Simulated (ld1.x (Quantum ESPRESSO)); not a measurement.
# Pseudopotential generation for Cu: TM, PBE

Do these settings give a usable potential? It is generated, then checked for transferability, scattering, ghosts and hardness.

Method: ld1.x (Quantum ESPRESSO) 7.5, PBE, scalar-relativistic.

## (1) Starting point

Typed settings, in words:

```
element                 : copper (Cu, Z = 29)
type                    : norm-conserving Troullier–Martins (Kleinman–Bylander form)
frozen core             : [Ar]
valence charge          : 11
reference configuration : 3d10 4s1 4p0
partial waves           : 4s (bound): rc 2.35 bohr; 4p (bound, empty): rc 2.65 bohr; 3d (bound): rc 1.20 bohr; 4f channel at -0.15 Ry: rc 2.30 bohr
local potential         : all-electron potential smoothed inside 1.35 bohr (lloc = -2)
core correction         : not asked for
```

The outer shells as boxes (Hund's rule for the drawing; the calculation is spin-unpolarised):

```
[Ar] core
3d [↑↓][↑↓][↑↓][↑↓][↑↓]
4s [↑ ]
4p [  ][  ][  ]
```

## (2) Generating the potential

Contents of Cu.in:

```
 &input
   title='Cu', zed=29., rel=1, dft='PBE', iswitch=3,
   config='[Ar] 3d10 4s1 4p0 4f-2',
   nld=4, rlderiv=2.90, eminld=-2.0, emaxld=5.0, deld=0.02
 /
 &inputp
   pseudotype=2, tm=.true., lloc=-2, rcloc=1.35,
   nlcc=.false.,
   file_pseudopw='Cu.UPF', file_wfcaegen='ae.wfc', file_wfcncgen='nc.wfc', file_beta='beta', file_chi='chi'
 /
4
4S  1  0   1.00   0.00  2.35  2.35  0.0
4P  2  1   0.00   0.00  2.65  2.65  0.0
3D  3  2  10.00   0.00  1.20  1.20  0.0
4F  4  3  -2.00  -0.15  2.30  2.30  0.0
 &test
   configts(1)='3d10 4s1 4p0'
 /
```

Run with:

```sh
$ ld1.x < Cu.in > Cu.out
```

Output in Cu.out (without the banner and most projector matrices):

```text
     Program LD1 v.7.5
     --------------------------- All-electron run ----------------------------

     Cu
     scalar relativistic calculation

     atomic number is 29.00
     dft =PBE   lsd =0 sic =0 latt =0  beta=0.20 tr2=1.0E-14
     Exchange-correlation= PBE
                           (   1   4   3   4   0   0   0)
     mesh =1199 r(mesh) = 100.25372 a.u. xmin = -7.00 dx = 0.01250
     1 Ry =  13.60569312 eV, c = 137.03599908

     n l     nl                  e(Ry)          e(Ha)          e(eV)
     1 0     1S 1( 2.00)      -650.5489      -325.2745     -8851.1694
     2 0     2S 1( 2.00)       -78.0904       -39.0452     -1062.4738
     2 1     2P 1( 6.00)       -67.3965       -33.6983      -916.9763
     3 0     3S 1( 2.00)        -8.4305        -4.2153      -114.7030
     3 1     3P 1( 6.00)        -5.3024        -2.6512       -72.1430
     3 2     3D 1(10.00)        -0.3703        -0.1851        -5.0378
     4 0     4S 1( 1.00)        -0.3388        -0.1694        -4.6093
     4 1     4P 1( 0.00)        -0.0512        -0.0256        -0.6967

     final scf error:  5.3E-15 reached in  32 iterations

     Etot =   -3309.701531 Ry,   -1654.850765 Ha,  -45030.783357 eV

     Ekin =    3358.932341 Ry,    1679.466170 Ha,   45700.602648 eV
     Encl =   -7969.314771 Ry,   -3984.657386 Ha, -108428.051175 eV
     Eh   =    1435.751702 Ry,     717.875851 Ha,   19534.397054 eV
     Exc  =    -135.070802 Ry,     -67.535401 Ha,   -1837.731883 eV

     normalization and overlap integrals

     s(1S/1S) =  1.000000  <r> =   0.0521  <r2> =    0.0037  r(max) =   0.0341
     s(2S/2S) =  1.000000  <r> =   0.2352  <r2> =    0.0653  r(max) =   0.1960
     s(2P/2P) =  1.000000  <r> =   0.2064  <r2> =    0.0523  r(max) =   0.1585
     s(3S/3S) =  1.000000  <r> =   0.7119  <r2> =    0.5863  r(max) =   0.6112
     s(3P/3P) =  1.000000  <r> =   0.7494  <r2> =    0.6650  r(max) =   0.6189
     s(3D/3D) =  1.000000  <r> =   1.0474  <r2> =    1.5756  r(max) =   0.6036
     s(4S/4S) =  1.000000  <r> =   2.9362  <r2> =   10.2155  r(max) =   2.2710
     s(4P/4P) =  1.000000  <r> =   5.1791  <r2> =   33.4210  r(max) =   3.6517

     ------------------------ End of All-electron run ------------------------

     --------------------- Generating NC pseudopotential ---------------------

      Generating local potential from pseudized AE potential:
      Matching radius rcloc =   1.3500
      Enforcing V''(0)=0 (lloc=-2)

      Local pseudo, rcloc= 1.360 Estimated cut-off energy=    17.44 Ry

      Wfc   4S  rcut= 2.358  Using Troullier-Martins method

      Wfc   4P  rcut= 2.672  Using Troullier-Martins method

      Wfc   3D  rcut= 1.200  Using Troullier-Martins method

      Wfc   4F  rcut= 2.300  Using Troullier-Martins method

     ------------------- End of pseudopotential generation -------------------

     [... the all-electron block is printed once more ...]


     Computing logarithmic derivative in   2.89786
     Computing logarithmic derivative in   2.89786
     Computing the partial wave expansion
     R is outside the sphere for l=    0 j= 0.00
     R is outside the sphere for l=    1 j= 0.00
     R is outside the sphere for l=    2 j= 0.00
     R is outside the sphere for l=    3 j= 0.00

     ---------------------- Testing the pseudopotential ----------------------

     Cu
     scalar relativistic calculation

     atomic number is 29.00   valence charge is 11.00
     dft =PBE   lsd =0 sic =0 latt =0  beta=0.20 tr2=1.0E-14
     mesh =1199 r(mesh) = 100.25372 xmin = -7.00 dx = 0.01250

     n l     nl             e AE (Ry)        e PS (Ry)    De AE-PS (Ry)
     3 2     3D   1(10.00)       -0.37027       -0.37027        0.00001
     1 0     4S   1( 1.00)       -0.33878       -0.33878        0.00000
     2 1     4P   1( 0.00)       -0.05121       -0.05121       -0.00000

     eps = 6.5E-15  iter = 11

     Etot =   -3309.701531 Ry,   -1654.850765 Ha,  -45030.783357 eV
     Etotps =   -97.519410 Ry,     -48.759705 Ha,   -1326.819162 eV

     Ekin =     150.662802 Ry,      75.331401 Ha,    2049.871854 eV
     Encl =    -230.209862 Ry,    -115.104931 Ha,   -3132.164734 eV
     Ehrt =      98.135039 Ry,      49.067520 Ha,    1335.195228 eV
     Ecxc =     -15.723874 Ry,      -7.861937 Ha,    -213.934201 eV
     Epseu=    -100.383516 Ry,     -50.191758 Ha,   -1365.787309 eV

     ---------------------- End of pseudopotential test ----------------------
```

Run time: 1.2 s. Hardware: 1 thread of Neoverse-V2, shared host. This counts the later configuration tests of the new file too.

All-electron and pseudo partial waves u(r) = r·R(r), from the program's wave files:

```
r (bohr)    4p AE   4p PS   3d AE   3d PS
   0.132   0.0746  0.0017  0.1838  0.0495
   0.265  -0.0086  0.0068  0.5720  0.3184
   0.398  -0.0976  0.0154  0.8446  0.7307
   0.530  -0.1287  0.0272  0.9589  1.0158
   0.663  -0.1128  0.0425  0.9649  1.0628
   0.795  -0.0715  0.0609  0.9146  0.9691
   0.928  -0.0192  0.0825  0.8408  0.8544
   1.060   0.0349  0.1069  0.7621  0.7629
   1.193   0.0872  0.1340  0.6854  0.6854
   1.325   0.1353  0.1629  0.6152  0.6152
   1.458   0.1792  0.1934  0.5514  0.5514
   1.590   0.2180  0.2240  0.4950  0.4950
   1.723   0.2528  0.2542  0.4446  0.4446
   1.855   0.2831  0.2828  0.4003  0.4003
   1.988   0.3099  0.3092  0.3608  0.3608
   2.120   0.3331  0.3326  0.3260  0.3260
   2.252   0.3531  0.3529  0.2949  0.2949
   2.385   0.3704  0.3704  0.2671  0.2671
   2.518   0.3852  0.3851  0.2422  0.2422
   2.650   0.3974  0.3974  0.2200  0.2200
   2.782   0.4076  0.4076  0.2001  0.2001
   2.915   0.4159  0.4159  0.1820  0.1820
   3.048   0.4224  0.4224  0.1657  0.1657
   3.180   0.4274  0.4274  0.1510  0.1510
   3.312   0.4309  0.4309  0.1378  0.1378
   3.445   0.4331  0.4331  0.1257  0.1257
```

## (3) Transferability test

Contents of Cu.test.in:

```
 &input
   title='Cu', zed=29., rel=1, dft='PBE', iswitch=2,
   config='[Ar] 3d10 4s1 4p0 4f-2'
 /
 &test
   file_pseudo='Cu.UPF', nconf=8,
   configts(1)='3d10 4s1 4p0',
   configts(2)='3d10 4s0 4p0',
   configts(3)='3d9 4s0 4p0',
   configts(4)='3d8 4s0 4p0',
   configts(5)='3d7 4s0 4p0',
   configts(6)='3d10 4s0 4p1',
   configts(7)='3d9 4s1 4p0',
   configts(8)='3d9 4s2 4p0'
 /
```

Run with:

```sh
$ ld1.x < Cu.test.in > Cu.test.out
```

Cu.test.out, the pseudopotential blocks, each with the warnings that came before it:

```text
     ---------------------- Testing the pseudopotential ----------------------

     Cu
     scalar relativistic calculation

     atomic number is 29.00   valence charge is 11.00
     dft =PBE   lsd =0 sic =0 latt =0  beta=0.20 tr2=1.0E-14
     mesh =1199 r(mesh) = 100.25372 xmin = -7.00 dx = 0.01250

     n l     nl             e AE (Ry)        e PS (Ry)    De AE-PS (Ry)
     3 2     3D   1(10.00)       -0.37027       -0.37027        0.00001
     1 0     4S   1( 1.00)       -0.33878       -0.33878        0.00000
     2 1     4P   1( 0.00)       -0.05121       -0.05121       -0.00000

     eps = 7.9E-15  iter = 10

     Etot =   -3309.701531 Ry,   -1654.850765 Ha,  -45030.783357 eV
     Etotps =   -97.519410 Ry,     -48.759705 Ha,   -1326.819165 eV

     Ekin =     150.662802 Ry,      75.331401 Ha,    2049.871851 eV
     Encl =    -230.209862 Ry,    -115.104931 Ha,   -3132.164735 eV
     Ehrt =      98.135039 Ry,      49.067520 Ha,    1335.195229 eV
     Ecxc =     -15.723874 Ry,      -7.861937 Ha,    -213.934201 eV
     Epseu=    -100.383516 Ry,     -50.191758 Ha,   -1365.787309 eV

     ---------------------- End of pseudopotential test ----------------------

     ---------------------- Testing the pseudopotential ----------------------

     Cu
     [...]
     n l     nl             e AE (Ry)        e PS (Ry)    De AE-PS (Ry)
     3 2     3D   1(10.00)       -1.00387       -0.99935       -0.00452
     1 0     4S   1( 0.00)       -0.87409       -0.87317       -0.00092
     2 1     4P   1( 0.00)       -0.48142       -0.48129       -0.00013

     eps = 4.7E-15  iter =  9

     Etot =   -3309.102669 Ry,   -1654.551334 Ha,  -45022.635421 eV
     Etotps =   -96.920746 Ry,     -48.460373 Ha,   -1318.673926 eV
     dEtot_ae =       0.598862 Ry
     dEtot_ps =       0.598664 Ry,   Delta E=       0.000198 Ry

     [...]
     ---------------------- End of pseudopotential test ----------------------

     ---------------------- Testing the pseudopotential ----------------------

     Cu
     [...]
     n l     nl             e AE (Ry)        e PS (Ry)    De AE-PS (Ry)
     3 2     3D   1( 9.00)       -2.17762       -2.18247        0.00485
     1 0     4S   1( 0.00)       -1.64243       -1.64013       -0.00229
     2 1     4P   1( 0.00)       -1.12816       -1.12352       -0.00464

     eps = 5.5E-15  iter = 10

     Etot =   -3307.534761 Ry,   -1653.767381 Ha,  -45001.302955 eV
     Etotps =   -95.354361 Ry,     -47.677180 Ha,   -1297.362168 eV
     dEtot_ae =       2.166770 Ry
     dEtot_ps =       2.165049 Ry,   Delta E=       0.001720 Ry

     [...]
     ---------------------- End of pseudopotential test ----------------------

     ---------------------- Testing the pseudopotential ----------------------

     Cu
     [...]
     n l     nl             e AE (Ry)        e PS (Ry)    De AE-PS (Ry)
     3 2     3D   1( 8.00)       -3.59499       -3.63461        0.03962  !
     1 0     4S   1( 0.00)       -2.53770       -2.58194        0.04424  !
     2 1     4P   1( 0.00)       -1.91536       -1.91724        0.00187

     eps = 5.5E-15  iter = 10

     Etot =   -3304.666857 Ry,   -1652.333428 Ha,  -44962.283127 eV
     Etotps =   -92.466301 Ry,     -46.233151 Ha,   -1258.068120 eV
     dEtot_ae =       5.034674 Ry
     dEtot_ps =       5.053109 Ry,   Delta E=      -0.018435 Ry

     [...]
     ---------------------- End of pseudopotential test ----------------------

     Warning: n=1, l=0 expected 0 nodes, found 1
     Warning: n=3, l=2 expected 0 nodes, found 1
     ---------------------- Testing the pseudopotential ----------------------

     Cu
     [...]
     n l     nl             e AE (Ry)        e PS (Ry)    De AE-PS (Ry)
     3 2     3D   1( 7.00)       -5.21378       -5.31294        0.09916  !
     1 0     4S   1( 0.00)       -3.53893       -3.87212        0.33320  !
     2 1     4P   1( 0.00)       -2.81949       -2.86903        0.04954  !

     eps = 6.3E-15  iter = 17

     Etot =   -3300.278327 Ry,   -1650.139164 Ha,  -44902.574139 eV
     Etotps =   -88.009757 Ry,     -44.004879 Ha,   -1197.433749 eV
     dEtot_ae =       9.423204 Ry
     dEtot_ps =       9.509653 Ry,   Delta E=      -0.086449 Ry

     [...]
     ---------------------- End of pseudopotential test ----------------------

     ---------------------- Testing the pseudopotential ----------------------

     Cu
     [...]
     n l     nl             e AE (Ry)        e PS (Ry)    De AE-PS (Ry)
     3 2     3D   1(10.00)       -0.52571       -0.52381       -0.00190
     1 0     4S   1( 0.00)       -0.44612       -0.44568       -0.00044
     2 1     4P   1( 1.00)       -0.12603       -0.12595       -0.00008

     eps = 1.8E-15  iter = 10

     Etot =   -3309.397502 Ry,   -1654.698751 Ha,  -45026.646835 eV
     Etotps =   -97.215482 Ry,     -48.607741 Ha,   -1322.684014 eV
     dEtot_ae =       0.304029 Ry
     dEtot_ps =       0.303928 Ry,   Delta E=       0.000101 Ry

     [...]
     ---------------------- End of pseudopotential test ----------------------

     ---------------------- Testing the pseudopotential ----------------------

     Cu
     [...]
     n l     nl             e AE (Ry)        e PS (Ry)    De AE-PS (Ry)
     3 2     3D   1( 9.00)       -1.38593       -1.38907        0.00314
     1 0     4S   1( 1.00)       -0.99920       -0.99558       -0.00362
     2 1     4P   1( 0.00)       -0.56486       -0.56071       -0.00416

     eps = 2.4E-15  iter = 28

     Etot =   -3308.850568 Ry,   -1654.425284 Ha,  -45019.205425 eV
     Etotps =   -96.666945 Ry,     -48.333473 Ha,   -1315.220794 eV
     dEtot_ae =       0.850962 Ry
     dEtot_ps =       0.852465 Ry,   Delta E=      -0.001502 Ry

     [...]
     ---------------------- End of pseudopotential test ----------------------

     ---------------------- Testing the pseudopotential ----------------------

     Cu
     [...]
     n l     nl             e AE (Ry)        e PS (Ry)    De AE-PS (Ry)
     3 2     3D   1( 9.00)       -0.69958       -0.70660        0.00702  !
     1 0     4S   1( 2.00)       -0.42717       -0.42428       -0.00289
     2 1     4P   1( 0.00)       -0.08609       -0.08404       -0.00205

     eps = 9.6E-15  iter = 24

     Etot =   -3309.556741 Ry,   -1654.778371 Ha,  -45028.813395 eV
     Etotps =   -97.369857 Ry,     -48.684929 Ha,   -1324.784399 eV
     dEtot_ae =       0.144790 Ry
     dEtot_ps =       0.149553 Ry,   Delta E=      -0.004763 Ry

     [...]
     ---------------------- End of pseudopotential test ----------------------
```

The tests as a table, with energies relative to 3d10 4s1 4p0. A star marks tests that logged a warning.

| valence configuration | charge | ΔE all-electron (eV) | error AE − PS (meV) |
| --- | --- | --- | --- |
| 3d10 4s0 4p0 | +1 | 8.148 | +2.7 |
| 3d9 4s0 4p0 | +2 | 29.480 | +23 |
| 3d8 4s0 4p0 | +3 | 68.500 | -251 |
| 3d7 4s0 4p0 * | +4 | 128.209 | -1176 |
| 3d10 4s0 4p1 | 0 | 4.137 | +1.4 |
| 3d9 4s1 4p0 | +1 | 11.578 | -20 |
| 3d9 4s2 4p0 | 0 | 1.970 | -65 |

## (4) Scattering by logarithmic derivatives

Taken from the files of the generation run. The phase is arctan(r·u′/u) with u = r·R, unwrapped, with energies in Ry. A pole is an energy at which the radial function vanishes at the test radius. The pseudo phase is shifted by a multiple of π to meet the all-electron one at the reference energy. Levels narrower than the energy grid can be missing from the poles. The last column is the largest difference on the grid between −1 and +1 Ry.

```tsv
channel	radius (bohr)	reference (Ry)	poles AE	poles PS	window around the reference with phases within 0.05 rad (Ry)	largest difference near zero (rad)
s	2.90	-0.34	0.70	0.64, 2.13	below 1.2	0.023
p	2.90	-0.05	1.60	1.51, 4.83	below 2.2	0.009
d	2.90	-0.37	-0.31, 3.29	-0.31, 3.39	below 1.2	0.015
f	2.90	-0.15	4.26	4.29	the whole range	0.000
```

Phases (rad) along the scan:

```csv
E (Ry),s AE,s PS,p AE,p PS
-2.00,1.272,1.271,1.308,1.307
-1.52,1.195,1.194,1.262,1.262
-1.04,1.016,1.014,1.185,1.184
-0.56,0.258,0.256,1.018,1.017
-0.08,-1.155,-1.157,0.460,0.460
0.40,-1.484,-1.492,-0.890,-0.896
0.88,-1.610,-1.633,-1.363,-1.372
1.36,-1.695,-1.788,-1.522,-1.537
1.84,-1.781,-4.301,-1.611,-1.638
2.32,-1.908,-4.786,-1.682,-1.742
2.80,-2.190,-4.915,-1.761,-1.943
3.28,-3.125,-5.087,-1.881,-3.117
3.76,-4.120,-5.551,-2.150,-4.403
4.24,-4.417,-6.854,-3.111,-4.608
4.72,-4.538,-7.448,-4.143,-4.697
```

## (5) Plane-wave convergence, by spherical Bessel functions

A separate test, outside the generator: the pseudo-atom's Hamiltonian at the reference potential is diagonalised in spherical Bessel functions j_l(qr) that vanish at 20 bohr, with q² up to the cutoff.

All-electron valence levels (Ry): 4s -0.3388, 4p -0.0512, 3d -0.3703. The lowest levels of each channel (Ry) by cutoff; the last column sums, over occupied levels, occupation times the distance from the level at 400 Ry. A positive value at high cutoff is not a bound level.

```csv
cutoff (Ry),s #1,p #1,d #1,f #1,Σ f·Δε (mRy)
8,-0.3357,-0.0508,0.0630,0.1122,4336.2
15,-0.3375,-0.0511,0.0630,0.1122,4333.8
25,-0.3386,-0.0511,0.0629,0.1122,4332.0
40,-0.3387,-0.0511,0.0628,0.1122,4330.8
55,-0.3388,-0.0511,0.0625,0.1122,4328.3
90,-0.3388,-0.0511,-0.0890,0.1122,2812.5
120,-0.3388,-0.0511,-0.3242,0.1122,460.5
180,-0.3388,-0.0511,-0.3699,0.1122,3.7
260,-0.3388,-0.0511,-0.3701,0.1122,1.9
300,-0.3388,-0.0511,-0.3702,0.1122,0.8
400,-0.3388,-0.0511,-0.3703,0.1122,0.0
```

The sum stays within 10 mRy from 180 Ry and within 1 mRy from 300 Ry. The sum leaves out empty levels, which can need more. Ghost test: no level below the all-electron spectrum of its channel (s, p, d, f tested).

## (6) What came out

| quantity | value |
| --- | --- |
| cutoffs for 10 and 1 mRy, occupied levels | 180 Ry and 300 Ry |
| bound ghosts | none found |
| largest test error (AE − PS) | -1176 meV, for 3d7 4s0 4p0 (this test logged a warning) |
| largest phase difference near zero energy, channels read | 0.023 rad |

What this shows: The worst unpolarised test, 3d7 4s0 4p0, is off by 1176 meV on 128.2 eV; by total energies transferability rates as poor. That test lies far up in energy; among those under 40 eV, nearer to bonding, the largest error is 65 meV. It counts as very hard, with 180 Ry needed at the looser tolerance. The slowest occupied level is 3d: taken alone it needs 180 Ry to come within 1 mRy, against 18 Ry for 4s. The Bessel-basis test finds no level below the valence levels. Near zero energy the phases of the channels with partial waves agree within 0.023 rad. These are tests on the free atom; a crystal test is still owed.
